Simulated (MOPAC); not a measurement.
**One shape, several levels: SnH2SeClF (SMILES [F][SnH]([Cl])[SeH])**

Wanted: a comparison of 6 runs (AM1, MNDO, PM3, PM6, PM6-D3H4X, PM7) of SnH2SeClF. 

Program for the calculation: MOPAC 23.2.5.

### Step 1. The system as given

SnH2SeClF: 6 atoms, total charge 0, spin state singlet. SMILES: `[F][SnH]([Cl])[SeH]`. Geometry: a GFN2-xTB relaxation, a rough one for these elements and not checked as a minimum. This is one conformer, not always the lowest.

Bond lengths: F1–Sn2 1.992 Å, Sn2–Cl3 2.302 Å, Sn2–Se4 2.521 Å, Sn2–H5 1.763 Å, Se4–H6 1.444 Å. Angles: F1–Sn2–Cl3 105.3°, F1–Sn2–Se4 101.3°, Cl3–Sn2–Se4 112.1°, F1–Sn2–H5 99.0°, Cl3–Sn2–H5 112.5°, Se4–Sn2–H5 123.3°, Sn2–Se4–H6 91.9°.

### Step 2. Energy and gradient at AM1 (run 1)

calc.mop

```
AM1 DISP GRADIENTS BONDS 1SCF AUX(PRECISION=6) THREADS=1
gradient of ClFH2SeSn

F -0.447600 1 0.177520 1 -1.765140 1
Sn 0.445860 1 0.383820 1 0.002950 1
Cl 2.581270 1 -0.420230 1 -0.297790 1
Se -0.949140 1 -1.145690 1 1.442180 1
H 0.400010 1 2.141410 1 0.132150 1
H -2.030400 1 -1.136830 1 0.485650 1
```

On the command line:

```sh
$ mopac calc.mop
```

calc.out:

```text
MOPAC v23.2.5
AM1 CALCULATION RESULTS
[...]
           Empirical Formula: H2 F Sn Cl Se  =     6 atoms
      MOLECULAR POINT GROUP   :   C1
[...]
     SCF FIELD WAS ACHIEVED
[...]
                              SUM =        -55.30975 KCAL/MOL = FINAL HEAT OF FORMATION
          TOTAL ENERGY            =      -1098.35876 EV
          ELECTRONIC ENERGY       =      -2245.98363 EV
          CORE-CORE REPULSION     =       1147.62487 EV
          COSMO AREA              =        138.91 SQUARE ANGSTROMS
          COSMO VOLUME            =        133.03 CUBIC ANGSTROMS
          GRADIENT NORM           =        112.56468          =       45.95434 PER ATOM
          IONIZATION POTENTIAL    =          8.826771 EV
          HOMO LUMO ENERGIES (EV) =         -8.827 -3.022
          NO. OF FILLED LEVELS    =         13
          MOLECULAR WEIGHT        =        254.1172         POINT GROUP:  C1
[...]
                             CARTESIAN COORDINATES
   1    F       -0.447600000     0.177520000    -1.765140000
   2   Sn        0.445860000     0.383820000     0.002950000
   3   Cl        2.581270000    -0.420230000    -0.297790000
   4   Se       -0.949140000    -1.145690000     1.442180000
   5    H        0.400010000     2.141410000     0.132150000
   6    H       -2.030400000    -1.136830000     0.485650000
           Empirical Formula: H2 F Sn Cl Se  =     6 atoms
      MOLECULAR POINT GROUP   :   C1
[...]
              NET ATOMIC CHARGES AND DIPOLE CONTRIBUTIONS
  ATOM NO.   TYPE          CHARGE      No. of ELECS.   s-Pop       p-Pop
    1          F          -0.643299        7.6433     1.89413     5.74917
    2         Sn           1.742879        2.2571     1.22866     1.02846
    3         Cl          -0.496933        7.4969     1.97101     5.52593
    4         Se          -0.382302        6.3823     1.97177     4.41054
    5          H          -0.264011        1.2640     1.26401
    6          H           0.043666        0.9563     0.95633
 DIPOLE           X         Y         Z       TOTAL
 POINT-CHG.    -0.236     2.817     3.476     4.480
 HYBRID        -0.448     0.077    -1.795     1.852
 SUM           -0.684     2.894     1.681     3.416
[...]
 * JOB ENDED NORMALLY *
[...]
```

It took 0.04 s on 1 thread of AMD EPYC 7R13 (Zen 3), shared host.

### Step 3. The energy at MNDO (COSMO ethanol) (run 2)

mol.xyz

```xyz
6

F     -0.447600     0.177520    -1.765140
Sn     0.445860     0.383820     0.002950
Cl     2.581270    -0.420230    -0.297790
Se    -0.949140    -1.145690     1.442180
H      0.400010     2.141410     0.132150
H     -2.030400    -1.136830     0.485650
```

mol.mop

```
DISP 1SCF EPS=24.9 MNDO AUX(PRECISION=9) THREADS=1
mol.xyz

F  -0.44760 1  0.17752 1 -1.76514 1
Sn  0.44586 1  0.38382 1  0.00295 1
Cl  2.58127 1 -0.42023 1 -0.29779 1
Se -0.94914 1 -1.14569 1  1.44218 1
H   0.40001 1  2.14141 1  0.13215 1
H  -2.03040 1 -1.13683 1  0.48565 1
```

On the command line:

```sh
$ obabel mol.xyz -omop -xk "DISP 1SCF EPS=24.9 MNDO AUX(PRECISION=9) THREADS=1" -O mol.mop
$ mopac mol.mop
```

mol.out:

```text
MOPAC v23.2.5
MNDO CALCULATION RESULTS
[...]
           Empirical Formula: H2 F Sn Cl Se  =     6 atoms
      MOLECULAR POINT GROUP   :   C1
[...]
     SCF FIELD WAS ACHIEVED
[...]
                              SUM =        -44.26422 KCAL/MOL = FINAL HEAT OF FORMATION
          VAN DER WAALS AREA      =        138.91 SQUARE ANGSTROMS
          TOTAL ENERGY            =      -1125.00188 EV
          ELECTRONIC ENERGY       =       -855.37186 EV
          CORE-CORE REPULSION     =       -269.63002 EV
          DIELECTRIC ENERGY       =         -0.42780 EV
          COSMO AREA              =        138.91 SQUARE ANGSTROMS
          COSMO VOLUME            =        133.03 CUBIC ANGSTROMS
          IONIZATION POTENTIAL    =          9.356947 EV
          HOMO LUMO ENERGIES (EV) =         -9.357 -3.509
          NO. OF FILLED LEVELS    =         13
[...]
                             CARTESIAN COORDINATES
   1    F       -0.447600000     0.177520000    -1.765140000
   2   Sn        0.445860000     0.383820000     0.002950000
   3   Cl        2.581270000    -0.420230000    -0.297790000
   4   Se       -0.949140000    -1.145690000     1.442180000
   5    H        0.400010000     2.141410000     0.132150000
   6    H       -2.030400000    -1.136830000     0.485650000
           Empirical Formula: H2 F Sn Cl Se  =     6 atoms
      MOLECULAR POINT GROUP   :   C1
[...]
              NET ATOMIC CHARGES AND DIPOLE CONTRIBUTIONS
  ATOM NO.   TYPE          CHARGE      No. of ELECS.   s-Pop       p-Pop
    1          F          -0.496348        7.4963     1.90404     5.59231
    2         Sn           0.568706        3.4313     1.52728     1.90401
    3         Cl          -0.350576        7.3506     1.98342     5.36716
    4         Se           0.154159        5.8458     1.95536     3.89048
    5          H           0.124376        0.8756     0.87562
    6          H          -0.000318        1.0003     1.00032
 DIPOLE           X         Y         Z       TOTAL
 POINT-CHG.    -2.522     1.766     5.864     6.623
 HYBRID         0.114    -0.160    -1.852     1.862
 SUM           -2.408     1.606     4.012     4.947
[...]
 * JOB ENDED NORMALLY *
[...]
```

Run time: 0.06 s. Hardware: 1 thread of AMD EPYC 7R13 (Zen 3), shared host.

Runs 3 to 5 aren't shown in full; the table further down has their settings and results.

### Step 4. Energy and gradient at PM7 (run 6)

job.mop

```
PM7 1SCF DISP GRADIENTS BONDS AUX(PRECISION=9) THREADS=1
ClFH2SeSn, PM7

F -0.447600 1 0.177520 1 -1.765140 1
Sn 0.445860 1 0.383820 1 0.002950 1
Cl 2.581270 1 -0.420230 1 -0.297790 1
Se -0.949140 1 -1.145690 1 1.442180 1
H 0.400010 1 2.141410 1 0.132150 1
H -2.030400 1 -1.136830 1 0.485650 1
```

On the command line:

```sh
$ mopac job.mop
```

job.out:

```text
MOPAC v23.2.5
PM7 CALCULATION RESULTS
[...]
           Empirical Formula: H2 F Sn Cl Se  =     6 atoms
      MOLECULAR POINT GROUP   :   C1
[...]
     SCF FIELD WAS ACHIEVED
[...]
                              SUM =        -93.80111 KCAL/MOL = FINAL HEAT OF FORMATION
          TOTAL ENERGY            =      -1010.00776 EV
          ELECTRONIC ENERGY       =      -2109.99221 EV
          CORE-CORE REPULSION     =       1099.98445 EV
          COSMO AREA              =        138.91 SQUARE ANGSTROMS
          COSMO VOLUME            =        133.03 CUBIC ANGSTROMS
          GRADIENT NORM           =         61.29830          =       25.02493 PER ATOM
          IONIZATION POTENTIAL    =          8.699286 EV
          HOMO LUMO ENERGIES (EV) =         -8.699 -1.697
          NO. OF FILLED LEVELS    =         13
          MOLECULAR WEIGHT        =        254.1172         POINT GROUP:  C1
[...]
                             CARTESIAN COORDINATES
   1    F       -0.447600000     0.177520000    -1.765140000
   2   Sn        0.445860000     0.383820000     0.002950000
   3   Cl        2.581270000    -0.420230000    -0.297790000
   4   Se       -0.949140000    -1.145690000     1.442180000
   5    H        0.400010000     2.141410000     0.132150000
   6    H       -2.030400000    -1.136830000     0.485650000
           Empirical Formula: H2 F Sn Cl Se  =     6 atoms
      MOLECULAR POINT GROUP   :   C1
[...]
              NET ATOMIC CHARGES AND DIPOLE CONTRIBUTIONS
  ATOM NO.   TYPE          CHARGE      No. of ELECS.   s-Pop       p-Pop       d-Pop
    1          F          -0.636044        7.6360     1.96896     5.66708
    2         Sn           1.147317        2.8527     0.89376     1.95892
    3         Cl          -0.459651        7.4597     1.98859     5.46927     0.00179
    4         Se          -0.106344        6.1063     1.94583     4.16051
    5          H           0.007252        0.9927     0.99275
    6          H           0.047470        0.9525     0.95253
 DIPOLE           X         Y         Z       TOTAL
 POINT-CHG.    -1.839     2.901     5.445     6.438
 HYBRID         0.194    -0.510    -2.555     2.613
 SUM           -1.644     2.391     2.890     4.096
[...]
 * JOB ENDED NORMALLY *
[...]
```

Wall time 0.28 s (1 thread of AMD EPYC 7R13 (Zen 3), shared host).

### Step 5. The series

```tsv
run	level	task	keywords	dielectric constant	partner	heat of formation (kcal/mol)	dipole moment (D)	HOMO energy (eV)	LUMO energy (eV)	wall time
1	AM1	gradient	BONDS DISP	–	base	-55.31	3.42	-8.83	-3.02	0.04 s
2	MNDO (COSMO ethanol)	energy	DISP	24.9	base	-44.26	4.95	-9.36	-3.51	0.06 s
3	PM3	gradient	BONDS DISP	–	base	-49.23	2.36	-10.31	-3.82	0.04 s
4	PM6	gradient	BONDS DISP	–	base	-96.05	3.87	-9.39	-1.82	0.06 s
5	PM6-D3H4X (COSMO ethanol)	energy	DISP	24.9	other method	-107.66	4.78	-9.13	-1.49	0.06 s
6	PM7	gradient	BONDS DISP	–	base	-93.80	4.10	-8.70	-1.70	0.28 s
```

### Step 6. Results

| quantity | value |
| --- | --- |
| run 6: total energy | -37.11710 Eh |
| run 6: dipole moment | 4.10 D |
| run 6: HOMO energy | -8.70 eV |
| run 6: LUMO energy | -1.70 eV |
| run 6: HOMO–LUMO gap | 7.00 eV |
| run 6: dispersion energy | -0.66 kJ/mol |
| run 6: heat of formation at this unrelaxed shape | -93.8 kcal/mol |
| run 6: largest force on an atom | 1.848 eV/Å |

**Reading.** The dipole moment runs from 2.36 D (PM3) to 4.95 D (MNDO). The two ends differ in method and solvent. The HOMO–LUMO gap runs from 5.80 eV (AM1) to 7.64 eV (PM6-D3H4X). All runs together took 0.54 s, the longest 0.28 s.
